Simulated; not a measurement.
# YHgTe2: one candidate of a structure search, part 2 of 2

Aim: relax a trial structure of YHgTe2 and see where it ends.

DFT PBE, scalar-relativistic, plane waves, PAW. The steps go on from the part before.

### Step 4. Relaxation on the finer mesh

The end of the coarse run is made exact in the group found at a tolerance of 0.06 Å and reduced to its primitive cell.

The input, input.yaml:

```yaml
crystal:
  lattice:
    - [4.9426698553, 0.0, 0.0]
    - [0.0, 4.9426698553, 0.0]
    - [0.0, 0.0, 6.9389228055]
  atoms:
    - { symbol: "Y", position: [0.0, 0.0, 0.0] }
    - { symbol: Hg, position: [0.5, 0.5, 0.5] }
    - { symbol: Te, position: [0.0, 0.5, 0.2391764512] }
    - { symbol: Te, position: [0.5, 0.0, 0.7608235488] }
basis:
  ecutwfc: 420
kpoints:
  mp_grid: { grid: [10, 10, 8] }
hamiltonian:
  xc: pbe
scf:
  occupations: { method: gaussian, width: 0.1 }
output:
  forces: true
  stress: true
  eigenvalues: true
relax:
  adjacent_minimum: "off"
  f_tol: 0.01
  max_steps: 80
  cell: { stress_tol: 0.05 }
```

Run with:

```sh
$ dft run input.yaml --threads 1 --pin off --max-ram 2560MiB --backend cpu --events-out ev --progress --plain --runs-dir out
```

Output:

```text
Warning: RAYON_NUM_THREADS=1 ignored (pool sized by the plan → 1); use --threads N
[... 10 set-up lines as earlier in the session ...]
Crystal: 4 atoms, lattice volume = 169.518 Å³
Basis set: ecut = 420 eV, 3307 PW (Γ), exchange–correlation on 72×72×96 points (8 copies of the dense FFT grid, shifted against one another)
Bands: 38, of which v1, the nominal top of the filled ones, is band 32 counted from 1 (31 counted from 0)
[... 1 set-up line as earlier in the session ...]
Space group: P-4m2 (ITA 115), of the structure as read, at distance tolerance 5.5e-5 Å
k-points: 105 of 800 (time reversal used)
[... 10 set-up lines as earlier in the session ...]
SCF iter   1: F=—  HF=-31624.491261 eV  |F-HF|=—  |Δ(HF+E_count)|=         —  Δρ=2.26e-3  dr2=2.58e-2  ethr=1.77e-3  ⟨swp⟩=6.2  Hψ=15440  notcnv=0
preconditioner: auto → LDOS  [metal: Δε(μ)=0.023 eV  Ē_g=7.334 eV  σ=0.100 eV  W_gap=0.13  n_scr=36 (ndim 8)  ℏωp=14.8 eV  f_vac=0.188  D(μ)=3.97/eV (n_scr^D=28)  β→1.0]
SCF iter   2: F=—  HF=-31624.490970 eV  |F-HF|=—  |Δ(HF+E_count)|=   2.91e-4  Δρ=1.24e-3  dr2=5.22e-3  ethr=4.10e-5  ⟨swp⟩=2.0  Hψ=6376  notcnv=0  defer=5
SCF iter   3: F=—  HF=-31624.490915 eV  |F-HF|=—  |Δ(HF+E_count)|=   5.56e-5  Δρ=1.01e-3  dr2=4.26e-3  ethr=8.29e-6  ⟨swp⟩=2.0  Hψ=6657  notcnv=0  defer=5
SCF iter   4: F=—  HF=-31624.490068 eV  |F-HF|=—  |Δ(HF+E_count)|=   8.47e-4  Δρ=4.08e-4  dr2=4.30e-4  ethr=6.76e-6  ⟨swp⟩=2.0  Hψ=6655  notcnv=0  defer=6
SCF iter   5: F=—  HF=-31624.489949 eV  |F-HF|=—  |Δ(HF+E_count)|=   1.18e-4  Δρ=1.24e-4  dr2=5.26e-5  ethr=6.83e-7  ⟨swp⟩=2.0  Hψ=6662  notcnv=0  defer=6
SCF iter   6: F=—  HF=-31624.489973 eV  |F-HF|=—  |Δ(HF+E_count)|=   2.38e-5  Δρ=8.19e-5  dr2=1.18e-5  ethr=8.35e-8  ⟨swp⟩=2.4  Hψ=6667  notcnv=0  defer=7
SCF iter   7: F=—  HF=-31624.489970 eV  |F-HF|=—  |Δ(HF+E_count)|=   3.03e-6  Δρ=1.73e-5  dr2=4.93e-7  ethr=1.87e-8  ⟨swp⟩=2.0  Hψ=7075  notcnv=0  defer=7
SCF iter   8: F=-31624.489971 eV  HF=-31624.489971 eV  |F-HF|=2.06e-8  |Δ(HF+E_count)|=   4.44e-7  Δρ=3.94e-6  dr2=2.46e-8  ethr=1.59e-10  ⟨swp⟩=10.9  Hψ=17638  notcnv=0
SCF 1 converged in 8 iterations: F = -31624.489971 eV  dr2 = 2.46e-8
relax step   1: F+E_penalty+E_count = -31624.48997060 eV  Δ(F+E_penalty+E_count) = +0.000e0 eV  max|allowed force component| = 5.368e-2 eV/Å  Δτ_max = 0.0000 Å  P = -0.045 GPa  Ω = 169.518 Å³  (8 SCF iters, dr2 threshold 1.00e-7 eV, accepted)
Crystal: 4 atoms, lattice volume = 169.211 Å³
Basis set: ecut = 420 eV, 3299 PW (Γ), exchange–correlation on 72×72×96 points (8 copies of the dense FFT grid, shifted against one another)
[... 2 set-up lines as earlier in the session ...]
iter 1 solved again at ethr=2.08e-6 eV; its pass at ethr=3.10e-3 eV (dr2=1.31e-3 eV) is discarded
SCF iter   1: F=—  HF=-31624.491173 eV  |F-HF|=—  |Δ(HF+E_count)|=         —  Δρ=4.97e-4  dr2=1.21e-3  ethr=2.08e-6  ⟨swp⟩=2.4  Hψ=18330  notcnv=0
preconditioner: auto → LDOS  [metal: Δε(μ)=0.024 eV  Ē_g=7.404 eV  σ=0.100 eV  W_gap=0.13  n_scr=36 (ndim 8)  ℏωp=14.8 eV  f_vac=0.184  D(μ)=3.94/eV (n_scr^D=28)  β→1.0]
SCF iter   2: F=—  HF=-31624.490946 eV  |F-HF|=—  |Δ(HF+E_count)|=   2.27e-4  Δρ=2.16e-4  dr2=1.61e-4  ethr=1.93e-6  ⟨swp⟩=2.0  Hψ=4577  notcnv=0
SCF iter   3: F=—  HF=-31624.490954 eV  |F-HF|=—  |Δ(HF+E_count)|=   7.67e-6  Δρ=1.72e-4  dr2=5.32e-5  ethr=2.55e-7  ⟨swp⟩=2.0  Hψ=7208  notcnv=0
SCF iter   4: F=—  HF=-31624.490939 eV  |F-HF|=—  |Δ(HF+E_count)|=   1.51e-5  Δρ=6.79e-5  dr2=2.03e-5  ethr=8.45e-8  ⟨swp⟩=2.0  Hψ=7203  notcnv=0
SCF iter   5: F=—  HF=-31624.490935 eV  |F-HF|=—  |Δ(HF+E_count)|=   3.39e-6  Δρ=2.60e-5  dr2=2.45e-6  ethr=3.22e-8  ⟨swp⟩=2.0  Hψ=4549  notcnv=0
SCF iter   6: F=—  HF=-31624.490935 eV  |F-HF|=—  |Δ(HF+E_count)|=   4.66e-7  Δρ=1.26e-5  dr2=4.68e-7  ethr=3.89e-9  ⟨swp⟩=2.0  Hψ=5214  notcnv=0
SCF iter   7: F=-31624.490935 eV  HF=-31624.490935 eV  |F-HF|=4.08e-8  |Δ(HF+E_count)|=   9.23e-8  Δρ=5.89e-6  dr2=6.88e-8  ethr=2.86e-10  ⟨swp⟩=7.0  Hψ=15708  notcnv=0
SCF 2 converged in 7 iterations: F = -31624.490935 eV  dr2 = 6.88e-8
relax step   2: F+E_penalty+E_count = -31624.49093487 eV  Δ(F+E_penalty+E_count) = -9.643e-4 eV  max|allowed force component| = 2.591e-2 eV/Å  Δτ_max = 0.0168 Å  P = +0.124 GPa  Ω = 169.211 Å³  energy of the carried Pulay correction = +3.224e-5 eV  (7 SCF iters, dr2 threshold 1.80e-7 eV, accepted)
Crystal: 4 atoms, lattice volume = 169.702 Å³
iter 1 solved again at ethr=7.03e-7 eV; its pass at ethr=3.10e-3 eV (dr2=4.43e-4 eV) is discarded
SCF iter   1: F=—  HF=-31624.491608 eV  |F-HF|=—  |Δ(HF+E_count)|=         —  Δρ=2.17e-4  dr2=3.75e-4  ethr=7.03e-7  ⟨swp⟩=2.7  Hψ=17933  notcnv=0
preconditioner: auto → LDOS  [metal: Δε(μ)=0.017 eV  Ē_g=7.417 eV  σ=0.100 eV  W_gap=0.10  n_scr=36 (ndim 8)  ℏωp=14.8 eV  f_vac=0.186  D(μ)=3.93/eV (n_scr^D=28)  β→1.0]
SCF iter   2: F=—  HF=-31624.491556 eV  |F-HF|=—  |Δ(HF+E_count)|=   5.24e-5  Δρ=1.12e-4  dr2=3.74e-5  ethr=5.95e-7  ⟨swp⟩=2.0  Hψ=4569  notcnv=0
SCF iter   3: F=—  HF=-31624.491572 eV  |F-HF|=—  |Δ(HF+E_count)|=   1.61e-5  Δρ=9.90e-5  dr2=3.96e-5  ethr=5.94e-8  ⟨swp⟩=2.0  Hψ=6794  notcnv=0
SCF iter   4: F=—  HF=-31624.491564 eV  |F-HF|=—  |Δ(HF+E_count)|=   7.44e-6  Δρ=3.61e-5  dr2=4.33e-6  ethr=5.94e-8  ⟨swp⟩=2.0  Hψ=6779  notcnv=0
SCF iter   5: F=—  HF=-31624.491563 eV  |F-HF|=—  |Δ(HF+E_count)|=   1.07e-6  Δρ=1.59e-5  dr2=7.77e-7  ethr=6.87e-9  ⟨swp⟩=2.0  Hψ=6788  notcnv=0
SCF iter   6: F=—  HF=-31624.491563 eV  |F-HF|=—  |Δ(HF+E_count)|=   1.56e-7  Δρ=9.50e-6  dr2=1.88e-7  ethr=1.23e-9  ⟨swp⟩=2.0  Hψ=7211  notcnv=0
SCF iter   7: F=-31624.491563 eV  HF=-31624.491563 eV  |F-HF|=1.65e-9  |Δ(HF+E_count)|=   4.93e-8  Δρ=2.60e-6  dr2=1.10e-8  ethr=1.84e-10  ⟨swp⟩=5.7  Hψ=14094  notcnv=0
SCF 3 converged in 7 iterations: F = -31624.491563 eV  dr2 = 1.10e-8
relax step   3: F+E_penalty+E_count = -31624.49156298 eV  Δ(F+E_penalty+E_count) = -6.281e-4 eV  max|allowed force component| = 1.065e-2 eV/Å  Δτ_max = 0.0014 Å  P = +0.037 GPa  Ω = 169.702 Å³  energy of the carried Pulay correction = -1.930e-5 eV  (7 SCF iters, dr2 threshold 1.16e-7 eV, accepted)
Crystal: 4 atoms, lattice volume = 170.365 Å³
Basis set: ecut = 420 eV, 3323 PW (Γ), exchange–correlation on 72×72×96 points (8 copies of the dense FFT grid, shifted against one another)
iter 1 solved again at ethr=1.16e-6 eV; its pass at ethr=3.10e-3 eV (dr2=7.30e-4 eV) is discarded
SCF iter   1: F=—  HF=-31624.492431 eV  |F-HF|=—  |Δ(HF+E_count)|=         —  Δρ=4.00e-4  dr2=7.34e-4  ethr=1.16e-6  ⟨swp⟩=3.0  Hψ=21119  notcnv=0
preconditioner: auto → LDOS  [metal: Δε(μ)=0.017 eV  Ē_g=7.411 eV  σ=0.100 eV  W_gap=0.09  n_scr=36 (ndim 8)  ℏωp=14.8 eV  f_vac=0.187  D(μ)=4.02/eV (n_scr^D=28)  β→1.0]
SCF iter   2: F=—  HF=-31624.492442 eV  |F-HF|=—  |Δ(HF+E_count)|=   1.06e-5  Δρ=1.46e-4  dr2=8.02e-5  ethr=1.16e-6  ⟨swp⟩=2.0  Hψ=4540  notcnv=0
SCF iter   3: F=—  HF=-31624.492476 eV  |F-HF|=—  |Δ(HF+E_count)|=   3.35e-5  Δρ=9.31e-5  dr2=3.33e-5  ethr=1.27e-7  ⟨swp⟩=2.0  Hψ=5704  notcnv=0
SCF iter   4: F=—  HF=-31624.492471 eV  |F-HF|=—  |Δ(HF+E_count)|=   4.48e-6  Δρ=4.22e-5  dr2=5.62e-6  ethr=5.29e-8  ⟨swp⟩=2.9  Hψ=7731  notcnv=0
SCF iter   5: F=—  HF=-31624.492470 eV  |F-HF|=—  |Δ(HF+E_count)|=   1.04e-6  Δρ=2.45e-5  dr2=2.09e-6  ethr=8.92e-9  ⟨swp⟩=2.0  Hψ=7203  notcnv=0
SCF iter   6: F=—  HF=-31624.492470 eV  |F-HF|=—  |Δ(HF+E_count)|=   4.79e-7  Δρ=6.45e-6  dr2=9.92e-8  ethr=3.32e-9  ⟨swp⟩=2.0  Hψ=5216  notcnv=0
SCF iter   7: F=-31624.492470 eV  HF=-31624.492470 eV  |F-HF|=1.73e-8  |Δ(HF+E_count)|=   1.33e-8  Δρ=3.06e-6  dr2=2.18e-8  ethr=5.89e-11  ⟨swp⟩=6.3  Hψ=15386  notcnv=0
SCF 4 converged in 7 iterations: F = -31624.492470 eV  dr2 = 2.18e-8
relax step   4: F+E_penalty+E_count = -31624.49246960 eV  Δ(F+E_penalty+E_count) = -9.066e-4 eV  max|allowed force component| = 4.391e-3 eV/Å  Δτ_max = 0.0011 Å  P = -0.069 GPa  Ω = 170.365 Å³  energy of the carried Pulay correction = -8.860e-5 eV  (7 SCF iters, dr2 threshold 3.71e-8 eV, accepted)
Crystal: 4 atoms, lattice volume = 170.300 Å³
iter 1 solved again at ethr=2.70e-7 eV; its pass at ethr=3.10e-3 eV (dr2=1.70e-4 eV) is discarded
SCF iter   1: F=—  HF=-31624.492780 eV  |F-HF|=—  |Δ(HF+E_count)|=         —  Δρ=2.56e-4  dr2=1.57e-4  ethr=2.70e-7  ⟨swp⟩=3.0  Hψ=21973  notcnv=0
preconditioner: auto → LDOS  [metal: Δε(μ)=0.017 eV  Ē_g=7.402 eV  σ=0.100 eV  W_gap=0.10  n_scr=36 (ndim 8)  ℏωp=14.8 eV  f_vac=0.186  D(μ)=4.11/eV (n_scr^D=28)  β→1.0]
SCF iter   2: F=—  HF=-31624.492836 eV  |F-HF|=—  |Δ(HF+E_count)|=   5.53e-5  Δρ=1.06e-4  dr2=3.18e-5  ethr=2.49e-7  ⟨swp⟩=2.7  Hψ=6750  notcnv=0
SCF iter   3: F=—  HF=-31624.492866 eV  |F-HF|=—  |Δ(HF+E_count)|=   3.05e-5  Δρ=8.57e-5  dr2=1.75e-5  ethr=5.05e-8  ⟨swp⟩=2.0  Hψ=6796  notcnv=0
SCF iter   4: F=—  HF=-31624.492866 eV  |F-HF|=—  |Δ(HF+E_count)|=   2.54e-7  Δρ=1.54e-5  dr2=5.41e-7  ethr=2.78e-8  ⟨swp⟩=2.0  Hψ=6784  notcnv=0
SCF iter   5: F=—  HF=-31624.492866 eV  |F-HF|=—  |Δ(HF+E_count)|=   7.77e-8  Δρ=6.38e-6  dr2=1.22e-7  ethr=8.59e-10  ⟨swp⟩=2.0  Hψ=6803  notcnv=0
SCF iter   6: F=—  HF=-31624.492866 eV  |F-HF|=—  |Δ(HF+E_count)|=   8.29e-9  Δρ=4.24e-6  dr2=6.28e-8  ethr=1.94e-10  ⟨swp⟩=2.0  Hψ=7204  notcnv=0
SCF iter   7: F=-31624.492866 eV  HF=-31624.492866 eV  |F-HF|=6.67e-9  |Δ(HF+E_count)|=   1.42e-8  Δρ=1.37e-6  dr2=1.01e-8  ethr=3.42e-11  ⟨swp⟩=3.1  Hψ=14446  notcnv=0
SCF 5 converged in 7 iterations: F = -31624.492866 eV  dr2 = 1.01e-8
relax step   5: F+E_penalty+E_count = -31624.49286641 eV  Δ(F+E_penalty+E_count) = -3.968e-4 eV  max|allowed force component| = 5.786e-3 eV/Å  Δτ_max = 0.0012 Å  P = -0.066 GPa  Ω = 170.300 Å³  energy of the carried Pulay correction = -8.180e-5 eV  (7 SCF iters, dr2 threshold 2.16e-8 eV, accepted)
Crystal: 4 atoms, lattice volume = 169.876 Å³
iter 1 solved again at ethr=5.38e-7 eV; its pass at ethr=3.10e-3 eV (dr2=3.39e-4 eV) is discarded
SCF iter   1: F=—  HF=-31624.493059 eV  |F-HF|=—  |Δ(HF+E_count)|=         —  Δρ=1.92e-4  dr2=2.88e-4  ethr=5.38e-7  ⟨swp⟩=3.0  Hψ=18209  notcnv=0
preconditioner: auto → LDOS  [metal: Δε(μ)=0.016 eV  Ē_g=7.406 eV  σ=0.100 eV  W_gap=0.09  n_scr=36 (ndim 8)  ℏωp=14.8 eV  f_vac=0.185  D(μ)=4.15/eV (n_scr^D=28)  β→1.0]
SCF iter   2: F=—  HF=-31624.493022 eV  |F-HF|=—  |Δ(HF+E_count)|=   3.70e-5  Δρ=1.32e-4  dr2=4.27e-5  ethr=4.57e-7  ⟨swp⟩=2.0  Hψ=6295  notcnv=0
SCF iter   3: F=—  HF=-31624.493041 eV  |F-HF|=—  |Δ(HF+E_count)|=   1.88e-5  Δρ=8.63e-5  dr2=3.38e-5  ethr=6.78e-8  ⟨swp⟩=2.0  Hψ=6795  notcnv=0
SCF iter   4: F=—  HF=-31624.493035 eV  |F-HF|=—  |Δ(HF+E_count)|=   5.57e-6  Δρ=3.41e-5  dr2=4.87e-6  ethr=5.36e-8  ⟨swp⟩=2.0  Hψ=6770  notcnv=0
SCF iter   5: F=—  HF=-31624.493041 eV  |F-HF|=—  |Δ(HF+E_count)|=   5.24e-6  Δρ=1.49e-5  dr2=6.79e-7  ethr=7.73e-9  ⟨swp⟩=2.0  Hψ=5219  notcnv=0
SCF iter   6: F=—  HF=-31624.493041 eV  |F-HF|=—  |Δ(HF+E_count)|=   9.26e-8  Δρ=8.51e-6  dr2=1.71e-7  ethr=1.08e-9  ⟨swp⟩=2.0  Hψ=7211  notcnv=0
SCF iter   7: F=-31624.493040 eV  HF=-31624.493040 eV  |F-HF|=1.82e-9  |Δ(HF+E_count)|=   3.90e-8  Δρ=1.90e-6  dr2=8.33e-9  ethr=2.14e-11  ⟨swp⟩=3.5  Hψ=18380  notcnv=0
SCF 6 converged in 7 iterations: F = -31624.493040 eV  dr2 = 8.33e-9
relax step   6: F+E_penalty+E_count = -31624.49304047 eV  Δ(F+E_penalty+E_count) = -1.741e-4 eV  max|allowed force component| = 1.926e-3 eV/Å  Δτ_max = 0.0005 Å  P = -0.002 GPa  Ω = 169.876 Å³  energy of the carried Pulay correction = -3.755e-5 eV  (7 SCF iters, dr2 threshold 1.35e-8 eV, accepted)
[... 1 set-up line as earlier in the session ...]
iter 1 solved again at ethr=9.43e-8 eV; its pass at ethr=3.10e-3 eV (dr2=5.94e-5 eV) is discarded
SCF iter   1: F=—  HF=-31624.491092 eV  |F-HF|=—  |Δ(HF+E_count)|=         —  Δρ=1.47e-4  dr2=1.09e-6  ethr=9.43e-8  ⟨swp⟩=4.0  Hψ=27393  notcnv=0
preconditioner: auto → LDOS  [metal: Δε(μ)=0.017 eV  Ē_g=7.414 eV  σ=0.100 eV  W_gap=0.10  n_scr=36 (ndim 8)  ℏωp=14.8 eV  f_vac=0.185  D(μ)=4.15/eV (n_scr^D=28)  β→1.0]
SCF iter   2: F=—  HF=-31624.493063 eV  |F-HF|=—  |Δ(HF+E_count)|=   1.97e-3  Δρ=6.45e-6  dr2=1.41e-7  ethr=1.72e-9  ⟨swp⟩=2.9  Hψ=7328  notcnv=0
SCF iter   3: F=—  HF=-31624.493063 eV  |F-HF|=—  |Δ(HF+E_count)|=   4.67e-8  Δρ=3.24e-6  dr2=2.05e-8  ethr=2.24e-10  ⟨swp⟩=2.1  Hψ=5960  notcnv=0
SCF iter   4: F=—  HF=-31624.493063 eV  |F-HF|=—  |Δ(HF+E_count)|=   9.28e-8  Δρ=2.55e-6  dr2=1.20e-8  ethr=3.26e-11  ⟨swp⟩=2.0  Hψ=7330  notcnv=0
SCF iter   5: F=—  HF=-31624.493063 eV  |F-HF|=—  |Δ(HF+E_count)|=   1.03e-9  Δρ=3.81e-7  dr2=4.89e-10  ethr=1.90e-11  ⟨swp⟩=2.0  Hψ=7212  notcnv=0
SCF iter   6: F=—  HF=-31624.493063 eV  |F-HF|=—  |Δ(HF+E_count)|=  4.22e-10  Δρ=1.95e-7  dr2=8.41e-11  ethr=1.00e-12  ⟨swp⟩=2.0  Hψ=6807  notcnv=0
SCF iter   7: F=—  HF=-31624.493063 eV  |F-HF|=—  |Δ(HF+E_count)|=  3.64e-12  Δρ=9.40e-8  dr2=4.33e-11  ethr=1.00e-12  ⟨swp⟩=5.6  Hψ=14209  notcnv=0
SCF iter   8: F=-31624.493063 eV  HF=-31624.493063 eV  |F-HF|=7.28e-12  |Δ(HF+E_count)|=  3.64e-12  Δρ=4.13e-8  dr2=9.83e-12  ethr=1.00e-12  ⟨swp⟩=4.0  Hψ=12506  notcnv=0
SCF 7 converged in 8 iterations: F = -31624.493063 eV  dr2 = 9.83e-12
relax step   7: F+E_penalty+E_count = -31624.49306281 eV  Δ(F+E_penalty+E_count) = -2.234e-5 eV  max|allowed force component| = 1.936e-3 eV/Å  Δτ_max = 0.0000 Å  P = -0.003 GPa  Ω = 169.876 Å³  stress off target by 4.63e-3 GPa  SCF on the basis re-selected at this cell (its energy is not comparable with the rows above)  (8 SCF iters)
basis re-selected at this cell: Δ(F+E_penalty+E_count) = -2.234e-5 eV, ΔP = -0.001 GPa vs the last step (what re-selecting the basis moved, of the pressure what is left beyond the Pulay correction that the steps carried, after the strain that the cell walked since its last selection, with what the two solves' SCF thresholds leave and, on support functions, any second-order correction that the steps lacked; it is no measure of the basis error at this ecutwfc). This SCF's stress stands 4.63e-3 GPa from its target on what of the cell is left free (relax.cell.stress_tol is 5.00e-2 GPa) and its largest allowed force component is 1.94e-3 eV/Å (relax.f_tol is 1.00e-2 eV/Å): within both
SCF converged after 8 iterations
Free energy (F): -31624.493063 eV
Harris-Foulkes:  -31624.493063 eV  (|F-HF|=7.28e-12)
Internal energy: -31624.472331 eV  (E = F + TS)
E sigma→0 (E₀):  -31624.482697 eV
Entropy (-TS):   -0.020732 eV (-5.183 meV/atom)
Fermi energy:    6.500442 eV
--- Per-component energies (eV) ---
  E_band       = -1307.041397
  E_kinetic    = 1268.615693
  E_local      = -7880.915848  (includes V_loc(G=0)·N_el)
  E_nonlocal   = -497.288198
  E_hartree    = 3864.056181
  E_xc         = -641.219400
  E_vxc        = -667.929176  (∫ρ·V_xc dr)
  E_paw        = -22095.988399  (= ΣΔE_a)
  E_vpaw       = -1257.636921  (= ΣTr[D̂ρ^β])
  E_aug_tail   = 0.000549  (compensation charges beyond the density's cutoff)
  E_ewald      = -5641.732908
  E_smearing   = -0.020732  (= −TS)
  E_closure    = -0.000000  (closes the sum)
  Σ components = -31624.493063   (vs F -31624.493063, Δ=0.00e0)
--- Forces (eV/Å), atoms counted from 1 ---
  atom   1  Y     -0.00000000    -0.00000000     0.00000000
  atom   2  Hg     0.00000000     0.00000000     0.00000000
  atom   3  Te    -0.00000000     0.00000000     0.00193637
  atom   4  Te    -0.00000000    -0.00000000    -0.00193637
  max |Σ_I F_I| component: 7.29e-17 eV/Å
--- Stress (GPa, compression-positive) ---
       -0.004627      -0.000000       0.000000
       -0.000000      -0.004627       0.000000
        0.000000       0.000000       0.000225
  P = ⅓ Tr σ = -0.0030 GPa (-0.030 kbar)
--- Band table (eV; the first three rows and the last of 105) ---
  k-point 0: bands = ["-108.0711", "-56.5253", "-56.5253", "-56.5206", "-37.2913", "-30.2424", "-30.2418", "-30.2357", "-30.2357", "-30.2093", "-30.2092", "-30.1956", "-30.1956", "-30.1833", "-30.1826", "-17.3382", "-17.2494", "-17.2494", "-4.8792", "-4.4459", "-0.1503", "-0.1503", "-0.0470", "-0.0152", "0.0662", "1.8601", "3.8345", "3.8345", "4.2303", "4.7557", "4.7557", "5.4423", "7.6729", "8.0532", "8.2395", "9.9415", "9.9415", "10.2344"]
  k-point 1: bands = ["-108.0711", "-56.5253", "-56.5253", "-56.5206", "-37.2913", "-30.2424", "-30.2418", "-30.2357", "-30.2357", "-30.2093", "-30.2092", "-30.1956", "-30.1956", "-30.1833", "-30.1826", "-17.3382", "-17.2494", "-17.2494", "-4.8641", "-4.4630", "-0.1503", "-0.1503", "-0.0570", "-0.0119", "0.0662", "1.8828", "3.8180", "3.8180", "4.1369", "4.7835", "4.7835", "5.5798", "7.6642", "8.0531", "8.3209", "9.8031", "9.8031", "9.9650"]
  k-point 2: bands = ["-108.0711", "-56.5253", "-56.5253", "-56.5206", "-37.2913", "-30.2424", "-30.2418", "-30.2357", "-30.2357", "-30.2093", "-30.2092", "-30.1956", "-30.1956", "-30.1833", "-30.1826", "-17.3382", "-17.2494", "-17.2494", "-4.8210", "-4.5108", "-0.1503", "-0.1503", "-0.0771", "-0.0074", "0.0663", "1.9394", "3.7815", "3.7815", "3.9521", "4.8482", "4.8482", "5.8902", "7.6600", "8.0526", "8.5008", "9.4468", "9.5637", "9.5637"]
  k-point 104: bands = ["-108.0711", "-56.5253", "-56.5253", "-56.5206", "-37.2909", "-30.2423", "-30.2423", "-30.2358", "-30.2358", "-30.2093", "-30.2093", "-30.1954", "-30.1933", "-30.1828", "-30.1828", "-17.3306", "-17.2718", "-17.2718", "-4.4296", "-4.4296", "-0.0287", "-0.0283", "0.0229", "0.0688", "0.0688", "1.7079", "3.0360", "3.2600", "3.8121", "4.0743", "4.0743", "7.4539", "7.4539", "7.7244", "8.1404", "8.3355", "8.3356", "10.4831"]
--- Relaxed structure (6 steps of the walk, 6 accepted, 1 SCFs on fresh bases) ---
  F+E_penalty+E_count = -31624.49306281 eV   max|allowed force component| = 1.936e-3 eV/Å   (the final SCF, on the basis selected at the relaxed cell)
  cell:  # Å, volume = 169.8763 Å³
    - [4.8828440038335845, -1.2040052331546168e-33, -8.661070266964664e-18]
    - [-2.5155109335551816e-33, 4.8828440038335845, 2.9240127090897837e-33]
    - [-1.2159116379386698e-17, 4.104967368783211e-33, 7.125035921904289]
  atoms:
    - { symbol: Y, position: [-1.305340130451751e-33, 2.4937841298182706e-33, -2.0122708507061024e-34] }
    - { symbol: Hg, position: [0.49999999999999994, 0.49999999999999994, 0.5] }
    - { symbol: Te, position: [7.033474267458477e-20, 0.49999999999999994, 0.23737140130482842] }
    - { symbol: Te, position: [0.49999999999999994, 2.4937841298182706e-33, 0.7626285986951717] }
```

Run time: 8.7 min. Hardware: 1 thread of Arm Neoverse V1, shared host; peak memory 0.78 GiB.

Step by step:

| step | energy from step 1 (eV/cell) | largest force component (eV/Å) | pressure (GPa) | volume (Å³) |
| --- | --- | --- | --- | --- |
| 1 | 0.0000 | 0.0537 | -0.04 | 169.52 |
| 2 | -0.0010 | 0.0259 | 0.12 | 169.21 |
| 3 | -0.0016 | 0.0107 | 0.04 | 169.70 |
| 4 | -0.0025 | 0.0044 | -0.07 | 170.37 |
| 5 | -0.0029 | 0.0058 | -0.07 | 170.30 |
| 6 | -0.0031 | 0.0019 | 0.00 | 169.88 |
| 7 | -0.0031 | 0.0019 | 0.00 | 169.88 |

Step 1 is the start. Step 7 repeats the geometry before it on a plane-wave basis chosen anew for that cell, so its energy need not be comparable with the rows above.

|  | before | after | change |
| --- | --- | --- | --- |
| a (Å) | 4.943 | 4.883 | -1.2 % |
| b (Å) | 4.943 | 4.883 | -1.2 % |
| c (Å) | 6.939 | 7.125 | +2.7 % |
| volume (Å³/atom) | 42.38 | 42.47 | +0.2 % |
| shortest distance (Å) | 2.977 | 2.970 | -0.2 % |
| space group (0.01 Å) | P-4m2 | P-4m2 | same |

The run keeps the 8 symmetry operations of the start, so it could not have lowered the symmetry.

### Step 5. Results

What follows sums up all 2 parts. Changes of volume or cell count from the first structure of part 1.

| quantity | value |
| --- | --- |
| symmetry at the end (tolerance 0.05 Å) | space group P-4m2 (No. 115) |
| conventional cell | a = 4.883 Å, b = 4.883 Å, c = 7.125 Å, α = 90.00°, β = 90.00°, γ = 90.00° |
| volume | 42.47 Å³/atom |
| energy over the elements | -0.61 eV/atom |
| gap on the mesh | none (metal) |

**Reading.** The space group P-4m2 (No. 115) is kept, and the volume per atom grows by 11.3 % from the first guess. It lies below the elements, which doesn't yet make it stable: competing phases were not computed in this session. No finished test with a distortion of lower symmetry is shown, so the end may be a saddle point. Spin-orbit coupling is left out for Hg, Te.
